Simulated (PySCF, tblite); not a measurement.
# C₅H₁₆GeOSi: geometry, infrared bands and NMR shifts

Aim: predict the infrared bands and NMR shifts of C₅H₁₆GeOSi (`COCC[C@@](C)([SiH3])[GeH3]`).

Programs: tblite 0.8.0 and PySCF 2.14.0, with density-fitted response routines of our own. Each step states its level of theory. These are calculated values for one molecule in the gas phase, unless marked as measured. Atoms count from 0, in the outputs and in this text.

### Step 1. The starting structure

24 atoms, charge 0, multiplicity 1; geometry from: force field or distance geometry start.

Bonds of the start (Å): C0–O1 1.40, O1–C2 1.37, C2–C3 1.49, C3–C4 1.49, C4–C5 1.50, C4–Si6 1.86, C4–Ge7 1.94, C0–H8 1.12, C0–H9 1.12, C0–H10 1.10, C2–H11 1.11, C2–H12 1.10, C3–H13 1.11, C3–H14 1.12, C5–H15 1.11, C5–H16 1.12, C5–H17 1.12, Si6–H18 1.45, Si6–H19 1.49, Si6–H20 1.48, Ge7–H21 1.55, Ge7–H22 1.54, Ge7–H23 1.55.

### Step 2. Geometry optimisation with GFN2-xTB

Job settings and geometry (Å):

```
{"job": {"kind": "relax", "xc": "GFN2-xTB", "basis": "xTB"}, "charge": 0, "multiplicity": 1}
C      3.717000    -0.349400    -0.114000
O      2.461200    -0.549200     0.464700
C      1.404900    -0.118200    -0.299900
C      0.157200    -0.404400     0.462200
C     -1.120400    -0.008700    -0.202300
C     -1.375000    -0.656500    -1.532400
Si    -2.478400    -0.550600     0.952300
Ge    -1.291600     1.917300    -0.409500
H      3.807800    -0.882400    -1.089900
H      4.444900    -0.814700     0.601700
H      3.970100     0.716200    -0.247100
H      1.517000     0.976500    -0.430900
H      1.421000    -0.577500    -1.295700
H      0.201200     0.144000     1.427200
H      0.053400    -1.494000     0.721500
H     -1.435700     0.083800    -2.359500
H     -2.403300    -1.090100    -1.480400
H     -0.685100    -1.512500    -1.765800
H     -3.731900    -0.580400     0.222500
H     -2.074200    -1.914200     1.409200
H     -2.490900     0.404100     2.085100
H     -0.769200     2.586500     0.883800
H     -0.507400     2.439400    -1.629000
H     -2.804500     2.254800    -0.532800
```

Run with:

```sh
> OMP_NUM_THREADS=1 python probes_run.py task.json out
```

The driver reads the jobs from task.json and runs them one after another.

The log of the run:

```text
step      E/eV     max force
  0    -722.05603    1.845
  1    -722.24775    0.705
  2    -722.32626    0.653
  3    -722.37420    0.610
  4    -722.42566    0.507
  5    -722.45712    0.469
  6    -722.48176    0.314
  7    -722.49906    0.289
  8    -722.51469    0.289
  9    -722.52781    0.332
 10    -722.53787    0.242
 11    -722.54531    0.206
 12    -722.55127    0.191
 13    -722.55624    0.194
 14    -722.56043    0.173
 15    -722.56387    0.137
 16    -722.56673    0.120
 17    -722.56924    0.105
 18    -722.57146    0.133
 19    -722.57356    0.140
 20    -722.57591    0.120
 21    -722.57895    0.130
 22    -722.58279    0.137
 23    -722.58706    0.180
 24    -722.59118    0.180
 25    -722.59507    0.144
 26    -722.59975    0.164
 27    -722.60659    0.185
 28    -722.61477    0.226
 29    -722.62116    0.246
 30    -722.62637    0.208
 31    -722.63289    0.239
 32    -722.63939    0.204
 33    -722.64867    0.213
 34    -722.65461    0.226
 35    -722.66403    0.238
 36    -722.67127    0.202
 37    -722.67805    0.167
 38    -722.68357    0.187
 39    -722.68082    0.436
 40    -722.69355    0.174
 41    -722.69748    0.136
 42    -722.70384    0.128
 43    -722.70505    0.081
 44    -722.70784    0.078
 45    -722.70927    0.081
 46    -722.71010    0.072
 47    -722.71083    0.051
 48    -722.71152    0.062
 49    -722.71195    0.053
 50    -722.71231    0.040
 51    -722.71263    0.037
 52    -722.71288    0.031
 53    -722.71309    0.030
 54    -722.71331    0.032
 55    -722.71360    0.037
 56    -722.71398    0.044
 57    -722.71435    0.043
 58    -722.71467    0.033
 59    -722.71492    0.030
 60    -722.71518    0.032
 61    -722.71546    0.040
 62    -722.71572    0.033
 63    -722.71593    0.033
 64    -722.71612    0.029
 65    -722.71632    0.035
 66    -722.71653    0.031
 67    -722.71669    0.028
 68    -722.71681    0.024
 69    -722.71691    0.025
 70    -722.71702    0.029
 71    -722.71714    0.022
 72    -722.71725    0.021
 73    -722.71735    0.021
 74    -722.71744    0.022
 75    -722.71755    0.020
 76    -722.71766    0.025
 77    -722.71777    0.024
 78    -722.71788    0.025
 79    -722.71799    0.028
 80    -722.71810    0.023
 81    -722.71823    0.023
 82    -722.71835    0.025
 83    -722.71846    0.023
 84    -722.71855    0.018
 85    -722.71862    0.019
 86    -722.71869    0.019
 87    -722.71877    0.021
 88    -722.71883    0.016
 89    -722.71888    0.013
 90    -722.71892    0.013
 91    -722.71897    0.014
 92    -722.71902    0.016
 93    -722.71907    0.015
 94    -722.71913    0.015
 95    -722.71918    0.017
 96    -722.71922    0.014
 97    -722.71927    0.015
 98    -722.71931    0.014
 99    -722.71936    0.018
100    -722.71941    0.016
101    -722.71945    0.015
102    -722.71949    0.016
103    -722.71956    0.021
104    -722.71963    0.029
105    -722.71968    0.021
106    -722.71971    0.011
107    -722.71973    0.016
108    -722.71977    0.021
109    -722.71982    0.029
110    -722.71989    0.028
111    -722.71994    0.015
112    -722.71997    0.016
113    -722.72000    0.019
114    -722.72005    0.026
115    -722.72011    0.025
116    -722.72017    0.015
117    -722.72020    0.011
118    -722.72024    0.020
119    -722.72028    0.025
120    -722.72032    0.018
121    -722.72035    0.011
122    -722.72036    0.010
```

Relaxation path: (not every step is listed)

| step | energy from step 0 (eV) | largest force (eV/Å) |
| --- | --- | --- |
| 0 | 0.0000 | 1.8455 |
| 1 | -0.1917 | 0.7046 |
| 2 | -0.2702 | 0.6527 |
| 3 | -0.3182 | 0.6099 |
| 4 | -0.3696 | 0.5074 |
| 5 | -0.4011 | 0.4693 |
| 6 | -0.4257 | 0.3139 |
| 7 | -0.4430 | 0.2894 |
| 8 | -0.4587 | 0.2885 |
| 18 | -0.5154 | 0.1333 |
| 28 | -0.5587 | 0.2258 |
| 38 | -0.6275 | 0.1870 |
| 48 | -0.6555 | 0.0624 |
| 58 | -0.6586 | 0.0333 |
| 68 | -0.6608 | 0.0244 |
| 78 | -0.6619 | 0.0250 |
| 88 | -0.6628 | 0.0162 |
| 98 | -0.6633 | 0.0145 |
| 108 | -0.6637 | 0.0206 |
| 117 | -0.6642 | 0.0112 |
| 118 | -0.6642 | 0.0199 |
| 119 | -0.6643 | 0.0251 |
| 120 | -0.6643 | 0.0179 |
| 121 | -0.6643 | 0.0112 |
| 122 | -0.6643 | 0.0100 |

Close pairs (by a distance rule), those that changed most:

| bond | before (Å) | after (Å) | change (Å) |
| --- | --- | --- | --- |
| Ge7–H23 | 1.555 | 1.501 | -0.054 |
| C4–Si6 | 1.863 | 1.914 | +0.051 |
| C4–Ge7 | 1.945 | 1.996 | +0.051 |
| Ge7–H21 | 1.547 | 1.499 | -0.048 |
| Ge7–H22 | 1.541 | 1.506 | -0.035 |
| C3–C4 | 1.493 | 1.528 | +0.035 |
| O1–C2 | 1.373 | 1.408 | +0.034 |
| C0–H9 | 1.122 | 1.088 | -0.034 |

The next job starts from the end point, and lists it.

### Step 3. Infrared spectrum with GFN2-xTB

Job settings and geometry (Å):

```
{"job": {"kind": "ir", "xc": "GFN2-xTB", "basis": "xTB"}, "charge": 0, "multiplicity": 1}
C      3.746247    -0.175744    -0.170816
O      2.535767    -0.515538     0.448980
C      1.404432    -0.106550    -0.282204
C      0.157137    -0.527123     0.485127
C     -1.163399    -0.093199    -0.149692
C     -1.387252    -0.777795    -1.496300
Si    -2.584483    -0.557739     1.045819
Ge    -1.229884     1.882851    -0.420818
H      3.834220    -0.642050    -1.161044
H      4.540849    -0.544769     0.474336
H      3.843189     0.911797    -0.286815
H      1.413148     0.991984    -0.405976
H      1.426919    -0.560210    -1.284826
H      0.242462    -0.100831     1.488756
H      0.178874    -1.615587     0.593209
H     -0.641165    -0.470671    -2.230239
H     -2.367983    -0.520148    -1.896550
H     -1.337927    -1.862175    -1.395277
H     -3.861702    -0.165137     0.444894
H     -2.560778    -2.008573     1.247109
H     -2.394772     0.130794     2.323705
H     -0.734576     2.655267     0.764195
H     -0.437737     2.343337    -1.616127
H     -2.633318     2.347574    -0.678426
```

The log of the run:

```text
mode    cm-1     km/mol
  1      47.7      3.74
  2      56.0      1.20
  3      97.1      0.63
  4     123.3      2.61
  5     133.4      0.24
  6     142.1      0.20
  7     167.1      0.01
  8     197.7      0.74
  9     219.3      0.26
 10     229.3      3.20
 11     246.2      1.89
 12     268.3      1.72
 13     304.9      2.13
 14     352.3      9.07
 15     446.4      4.79
 16     476.2     23.84
 17     483.4     42.93
 18     499.5     17.04
 19     556.4    100.25
 20     594.0     54.41
 21     754.3     31.84
 22     771.1     81.93
 23     775.8    515.26
 24     778.7    335.47
 25     801.7    318.86
 26     816.6     30.79
 27     855.1    109.73
 28     884.1    127.94
 29     943.6     22.79
 30     992.7     26.52
 31    1008.1      5.93
 32    1068.6      7.15
 33    1099.9      4.64
 34    1120.8    112.22
 35    1131.8      2.15
 36    1149.9      5.15
 37    1163.3      4.15
 38    1176.0     10.79
 39    1215.6     13.17
 40    1280.3      0.07
 41    1303.7      9.61
 42    1365.5      7.10
 43    1408.3      0.83
 44    1417.9      2.41
 45    1470.3      5.23
 46    1483.9      7.69
 47    1488.7      0.17
 48    1493.1      1.44
 49    1502.4      2.57
 50    1511.2      2.91
 51    1919.9    205.78
 52    2012.4    463.15
 53    2042.7    438.87
 54    2245.5    285.67
 55    2252.0    281.32
 56    2255.5    358.33
 57    2790.8     98.18
 58    2859.9     52.68
 59    2883.8     57.78
 60    2909.0     56.51
 61    2944.4     53.08
 62    2958.9     36.35
 63    2979.1     49.45
 64    2991.6     53.98
 65    3002.8     24.34
 66    3028.8     23.39
```

Which atoms move in the most intense modes:

| cm⁻¹ | km/mol | atoms |
| --- | --- | --- |
| 776 | 515.3 | H19 14 %, H21 14 %, H20 14 %, H22 11 % |
| 779 | 335.5 | H18 45 %, H19 38 % |
| 802 | 318.9 | H18 19 %, H19 17 %, H20 17 %, H21 13 % |
| 2012 | 463.1 | H23 44 %, H22 38 %, H21 16 % |
| 2043 | 438.9 | H21 62 %, H23 35 % |
| 2246 | 285.7 | H18 95 % |
| 2252 | 281.3 | H19 94 % |
| 2256 | 358.3 | H20 92 % |

### Step 4. Shielding tensors: PBE0/pcSseg-1

The job, as its differences from that of step 3:

```diff
@@ -1,2 +1,2 @@
-{"job": {"kind": "ir", "xc": "GFN2-xTB", "basis": "xTB"}, "charge": 0, "multiplicity": 1}
+{"job": {"kind": "nmr", "xc": "PBE0", "basis": "pcSseg-1"}, "charge": 0, "multiplicity": 1}
 C      3.746247    -0.175744    -0.170816
```

Method: GIAO PBE0/pcSseg-1 NMR shielding, non-relativistic, gas phase.

The log of the run:

```text
coarse grid: 84464 points
cycle   1  E = -2640.7598085525  dE = -8.443e-02  |g| = 1.012e+00  |ddm| = 4.273e+00
cycle   2  E = -2640.6759154481  dE =  8.389e-02  |g| = 1.169e+00  |ddm| = 1.499e+00
cycle   3  E = -2640.8614406211  dE = -1.855e-01  |g| = 1.703e-01  |ddm| = 1.040e+00
cycle   4  E = -2640.8663682852  dE = -4.928e-03  |g| = 5.833e-02  |ddm| = 1.527e-01
cycle   5  E = -2640.8667841195  dE = -4.158e-04  |g| = 7.824e-03  |ddm| = 4.084e-02
cycle   6  E = -2640.8667944892  dE = -1.037e-05  |g| = 2.629e-03  |ddm| = 1.121e-02
cycle   7  E = -2640.8667961006  dE = -1.611e-06  |g| = 9.105e-04  |ddm| = 3.651e-03
final grid: 178168 points
cycle   8  E = -2640.8669465671  dE =  1.085e-07  |g| = 1.374e-03  |ddm| = 3.866e-03
cycle   9  E = -2640.8669458576  dE =  7.096e-07  |g| = 2.178e-03  |ddm| = 3.580e-03
cycle  10  E = -2640.8669470416  dE = -1.184e-06  |g| = 7.238e-05  |ddm| = 2.169e-03
cycle  11  E = -2640.8669470426  dE = -1.035e-09  |g| = 1.665e-05  |ddm| = 7.911e-05
cycle  12  E = -2640.8669470427  dE = -3.865e-11  |g| = 5.488e-06  |ddm| = 1.480e-05
converged SCF energy = -2640.8669470427

GIAO shielding tensors (ppm)
atom      isotropic    diamagn.    paramagn.     s11        s22        s33       span
  0 C      125.533     242.224    -116.691     94.973     97.699    183.927     88.953
  1 O      309.775     397.095     -87.321    286.339    305.916    337.069     50.730
  2 C      110.447     249.627    -139.180     76.694     92.999    161.649     84.955
  3 C      146.535     248.648    -102.113    130.211    141.070    168.324     38.112
  4 C      175.129     251.215     -76.086    162.845    179.212    183.331     20.486
  5 C      163.976     247.318     -83.342    145.854    159.405    186.670     40.816
  6 Si     399.314     881.223    -481.909    355.909    367.287    474.746    118.838
  7 Ge    1542.513    2757.773   -1215.260   1434.013   1483.063   1710.462    276.449
  8 H       28.367      27.970       0.398     24.772     25.781     34.550      9.778
  9 H       27.766      27.009       0.757     23.543     25.068     34.687     11.143
 10 H       28.360      28.280       0.080     24.657     25.994     34.430      9.773
 11 H       28.376      34.201      -5.826     22.827     27.903     34.397     11.570
 12 H       28.024      34.047      -6.022     23.399     28.740     31.935      8.536
 13 H       29.748      34.097      -4.349     25.136     29.606     34.502      9.367
 14 H       29.910      33.823      -3.913     24.847     30.197     34.687      9.840
 15 H       30.108      31.686      -1.578     25.407     28.611     36.305     10.898
 16 H       30.338      31.140      -0.802     25.805     27.945     37.264     11.459
 17 H       30.629      31.228      -0.600     26.514     27.441     37.930     11.416
 18 H       27.829      30.446      -2.617     23.984     25.990     33.514      9.530
 19 H       27.913      29.932      -2.019     24.315     25.833     33.590      9.275
 20 H       27.784      30.028      -2.245     24.036     25.944     33.372      9.336
 21 H       28.098      30.957      -2.859     21.704     22.982     39.610     17.906
 22 H       28.028      30.811      -2.782     21.252     23.812     39.022     17.770
 23 H       28.180      31.139      -2.959     21.247     23.483     39.810     18.563
```

Run time: 2 min. Hardware: 1 thread of Arm Neoverse N1, shared host; peak memory 1.2 GiB.

Shifts follow as δ = σ(reference) − σ, with reference shieldings (ppm) from runs at the same level and on the same kind of geometry: 1H TMS 31.72, 13C TMS 186.9, 29Si TMS 349.2, 17O H2O 336.1, 73Ge GeMe4 1331. The references are single molecules in the gas phase, so shifts against H2O, NH3, PH3, H3PO4 or CFCl3 are not on the usual liquid scales and can be off by tens of ppm. Atoms listed in one row are averaged.

| atoms | environment | σ (ppm) | δ (ppm) |
| --- | --- | --- | --- |
| C2 | sp3 CH2 bonded to O | 110.4 | 76.5 |
| C0 | methyl carbon bonded to O | 125.5 | 61.4 |
| C3 | sp3 CH2 | 146.5 | 40.4 |
| C5 | methyl carbon | 164.0 | 22.9 |
| C4 | fully substituted sp3 carbon bonded to Ge and Si | 175.1 | 11.8 |
| H18, H19, H20 | hydrogen on a silicon bonded to C | 27.84 | 3.88 |
| H12 | hydrogen on an sp3 CH2 bonded to O | 28.02 | 3.69 |
| H21, H22, H23 | hydrogen on a germanium bonded to C | 28.10 | 3.61 |
| H8, H9, H10 | hydrogen on a methyl carbon bonded to O | 28.16 | 3.55 |
| H11 | hydrogen on an sp3 CH2 bonded to O | 28.38 | 3.34 |
| H13 | hydrogen on an sp3 CH2 | 29.75 | 1.97 |
| H14 | hydrogen on an sp3 CH2 | 29.91 | 1.81 |
| H15, H16, H17 | hydrogen on a methyl carbon | 30.36 | 1.36 |
| O1 | ether oxygen | 309.8 | 26.3 |
| Si6 | silicon bonded to C, 3 H | 399.3 | -50.2 |
| Ge7 | germanium bonded to C, 3 H | 1543 | -212 |

The run also stored atomic charges by several schemes (e):

| atoms | Mulliken | IAO | Hirshfeld | ESP fit |
| --- | --- | --- | --- | --- |
| C0 | -0.03 | -0.20 | -0.04 | -0.16 |
| O1 | -0.52 | -0.39 | -0.14 | -0.37 |
| C2 | 0.09 | -0.04 | 0.00 | 0.36 |
| C3 | -0.12 | -0.25 | -0.08 | -0.31 |
| C4 | -0.96 | -0.42 | -0.12 | 0.12 |
| C5 | -0.16 | -0.41 | -0.12 | -0.44 |
| Si6 | 0.53 | 0.58 | 0.30 | 0.28 |
| Ge7 | 0.22 | 0.43 | 0.29 | 0.19 |

Mayer bond orders: C0–O1 0.94, O1–C2 0.92, C2–C3 1.03, C3–C4 0.98, C4–C5 0.99, C4–Si6 0.86, C4–Ge7 0.86.

### Step 5. Summary of results

| quantity | value |
| --- | --- |
| strongest single infrared mode (GFN2-xTB) | 776 cm⁻¹, 515 km/mol |
| zero-point energy (GFN2-xTB) | 117.2 kcal/mol |
| 13C shifts against TMS (PBE0/pcSseg-1) | 76.5, 61.4, 40.4, 22.9, 11.8 ppm |
| 1H shifts against TMS (PBE0/pcSseg-1, means over atoms taken as alike) | 3.88, 3.69, 3.61, 3.55, 3.34, 1.97, 1.81, 1.36 ppm |
| 17O shifts against H2O (PBE0/pcSseg-1) | 26.3 ppm |
| 29Si shifts against TMS (PBE0/pcSseg-1) | -50.2 ppm |
| 73Ge shifts against GeMe4 (PBE0/pcSseg-1) | -212 ppm |

The optimisation took 122 steps and gained 0.664 eV; among the close pairs (by a distance rule), Ge7–H23 changed most, from 1.555 to 1.501 Å. All 66 modes are real, so the xTB geometry is a minimum. Unscaled tight-binding wavenumbers are off by several per cent, some by more. Its intensities can rank the bands wrongly. C2 (sp3 CH2 bonded to O) lies farthest downfield among carbon, at 76.5 ppm; deshielded by the electronegative neighbour. At PBE0/pcSseg-1: The largest span, 276 ppm, is at Ge7, where the paramagnetic term is -1215 ppm. Spin-orbit coupling is left out, which matters for shieldings and couplings at and beside the heavy atoms.
